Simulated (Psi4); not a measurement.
# InH3Cl− ([InClH3]-) at PBE/def2-SVPD (core potential)

Aim: the energy change on altering one bond length of InH3Cl− ([InClH3]-) at PBE/def2-SVPD (core potential), from 2 runs. 

The calculation is run with Psi4 1.11.

15 further runs of the same task are left out: 12 that didn't finish, 3 set aside as unsound or not needed.

**1. Starting point**

The species is InH3Cl− (5 atoms), meant as a singlet with charge -1. SMILES: `[H][In-]([H])([H])[Cl]`. Geometry: a GFN2-xTB relaxation, a rough one for these elements and not checked as a minimum.

Bond lengths: In1–Cl2 2.339 Å, In1–H3 1.697 Å, In1–H4 1.696 Å, In1–H5 1.697 Å. Angles: Cl2–In1–H3 106.6°, Cl2–In1–H4 106.7°, Cl2–In1–H5 106.7°, H3–In1–H4 111.9°, H3–In1–H5 112.2°, H4–In1–H5 112.2°.

**2. A single-point energy at PBE/def2-SVPD (core potential)**

Contents of clh3in.in:

```
memory 1600 mb

molecule mol {
  -1 1
  In    -0.002150     0.000620    -0.175700
  Cl     0.012800    -0.020350     2.163640
  H      1.620790     0.013380    -0.670930
  H     -0.818090     1.410990    -0.645940
  H     -0.813350    -1.404640    -0.671060
  symmetry c1
}

set {
  basis                def2-SVPD
  reference            rks
  puream               true
  e_convergence        1e-09
  d_convergence        1e-08
  scf_type             pk
  dft_radial_points    99
  dft_spherical_points 590
}

energy("pbe")
```

The run is started by

```
$ psi4 -n 1 clh3in.in clh3in.out
```

clh3in.out, shortened:

```text
[...]
    !!!  WARNING: ECP capability is in beta. Please check occupations closely.  !!!
[...]
  Running in c1 symmetry.
[...]
  Nuclear repulsion =  109.245162222774425
[...]
  Multiplicity = 1
[...]
  Nalpha       = 21
  Nbeta        = 21
[...]
    Number of basis functions: 83
[...]
   @RKS iter   1:  -651.55485583358393   -5.82501e-01   7.70371e-03 DIIS/ADIIS
[...]
   @RKS iter  10:  -651.86582467568996   -2.39879e-11   9.35219e-09 DIIS
[...]
    Orbital Energies [Eh]
    ---------------------
    Doubly Occupied:
       1A   -100.430403     2A     -8.963748     3A     -6.790599
       4A     -6.785837     5A     -6.785836     6A     -4.274771
       7A     -2.718446     8A     -2.713760     9A     -2.713751
      10A     -0.541416    11A     -0.486980    12A     -0.486937
      13A     -0.479162    14A     -0.479137    15A     -0.471735
      16A     -0.212826    17A     -0.103035    18A     -0.096654
      19A     -0.096560    20A     -0.051067    21A     -0.050771
[...]
  @RKS Final Energy:  -651.86582467568996
   => Energetics <=
    Nuclear Repulsion Energy =            109.2451622227744252
    One-Electron Energy =               -1198.3455194170605864
    Two-Electron Energy =                 483.2979721436056479
    DFT Exchange-Correlation Energy =     -46.0634396250095648
    Empirical Dispersion Energy =           0.0000000000000000
    VV10 Nonlocal Energy =                  0.0000000000000000
    Total Energy =                       -651.8658246756899644
[...]
 Multipole Moments:
 ------------------------------------------------------------------------------------
     Multipole            Electronic (a.u.)      Nuclear  (a.u.)        Total (a.u.)
 ------------------------------------------------------------------------------------
 L = 1.  Multiply by 2.5417464519 to convert [e a0] to [Debye]
 Dipole X            :         -0.2157918            0.2095658           -0.0062261
 Dipole Y            :          0.2788837           -0.2774338            0.0014499
 Dipole Z            :        -32.1278710           31.6841329           -0.4437381
 Magnitude           :                                                    0.4437842
[...]
```

Run time: 8.1 s. Hardware: 1 thread of Intel Xeon 6975P-C (Granite Rapids), shared host; peak memory 0.92 GiB.

**3. The distorted shape, same level**

Contents of clh3in.dat:

```
memory 1600 MB

molecule geom {
  -1 1
  In
  Cl 1 r2
  H 1 r3 2 a3
  H 1 r4 3 a4 2 d4
  H 1 r5 4 a5 3 d5

  r2 = 2.339482
  r3 = 1.9514
  a3 = 106.60595
  r4 = 1.695885
  a4 = 111.90013
  d4 = 116.3316
  r5 = 1.696521
  a5 = 112.20044
  d5 = -127.19058
  symmetry c1
}

set {
  basis def2-SVPD
  reference rks
  puream true
  e_convergence 1e-09
  d_convergence 1e-08
  scf_type pk
  dft_radial_points 99
  dft_spherical_points 590
}

energy("pbe")
print_variables()
```

The run is started by

```
$ psi4 -n 1 clh3in.dat clh3in.out
```

clh3in.out, shortened:

```text
[...]
    !!!  WARNING: ECP capability is in beta. Please check occupations closely.  !!!
[...]
  Running in c1 symmetry.
[...]
  Nuclear repulsion =  108.212845089828789
[...]
  Multiplicity = 1
[...]
  Nalpha       = 21
  Nbeta        = 21
[...]
    Number of basis functions: 83
[...]
   @RKS iter   1:  -651.55358104782090   -6.10954e-01   7.68782e-03 DIIS/ADIIS
[...]
   @RKS iter  11:  -651.86429499685710   -7.16227e-12   2.99865e-09 DIIS
[...]
    Orbital Energies [Eh]
    ---------------------
    Doubly Occupied:
       1A   -100.435187     2A     -8.968501     3A     -6.795406
       4A     -6.790609     5A     -6.790525     6A     -4.281039
       7A     -2.724578     8A     -2.720062     9A     -2.719994
      10A     -0.546341    11A     -0.493236    12A     -0.489235
      13A     -0.484964    14A     -0.484815    15A     -0.476233
      16A     -0.210552    17A     -0.106599    18A     -0.101076
      19A     -0.097032    20A     -0.056189    21A     -0.048044
[...]
  @RKS Final Energy:  -651.86429499685710
   => Energetics <=
    Nuclear Repulsion Energy =            108.2128450898287895
    One-Electron Energy =               -1196.1266103667430798
    Two-Electron Energy =                 482.0788346208440771
    DFT Exchange-Correlation Energy =     -46.0293643407869055
    Empirical Dispersion Energy =           0.0000000000000000
    VV10 Nonlocal Energy =                  0.0000000000000000
    Total Energy =                       -651.8642949968570974
[...]
 Multipole Moments:
 ------------------------------------------------------------------------------------
     Multipole            Electronic (a.u.)      Nuclear  (a.u.)        Total (a.u.)
 ------------------------------------------------------------------------------------
 L = 1.  Multiply by 2.5417464519 to convert [e a0] to [Debye]
 Dipole X            :          0.0087401           -0.0065474            0.0021927
 Dipole Y            :         -0.6697386            0.3434858           -0.3262528
 Dipole Z            :        -31.9102706           31.5857284           -0.3245422
 Magnitude           :                                                    0.4601884
[...]
```

Wall time 8.4 s (1 thread of Intel Xeon 6975P-C (Granite Rapids), shared host); peak memory 0.92 GiB.

**4. What came out**

At PBE/def2-SVPD (core potential):

| quantity | value |
| --- | --- |
| first shape: total energy | -651.86582 Eh |
| first shape: HOMO energy | -1.38 eV |
| first shape: LUMO energy | 3.34 eV |
| first shape: HOMO–LUMO gap (to an unbound level, set by the basis) | 4.72 eV |
| distorted shape: total energy | -651.86429 Eh |
| distorted shape: HOMO energy | -1.31 eV |
| distorted shape: LUMO energy | 3.31 eV |
| distorted shape: HOMO–LUMO gap (to an unbound level, set by the basis) | 4.61 eV |
| energy change with the In1–H3 bond stretched from 1.697 to 1.951 Å | 0.042 eV |

With the In1–H3 bond stretched from 1.697 to 1.951 Å the energy rises by 0.04 eV (4.0 kJ/mol). The first shape isn't relaxed at this level, so the change isn't measured from a minimum.
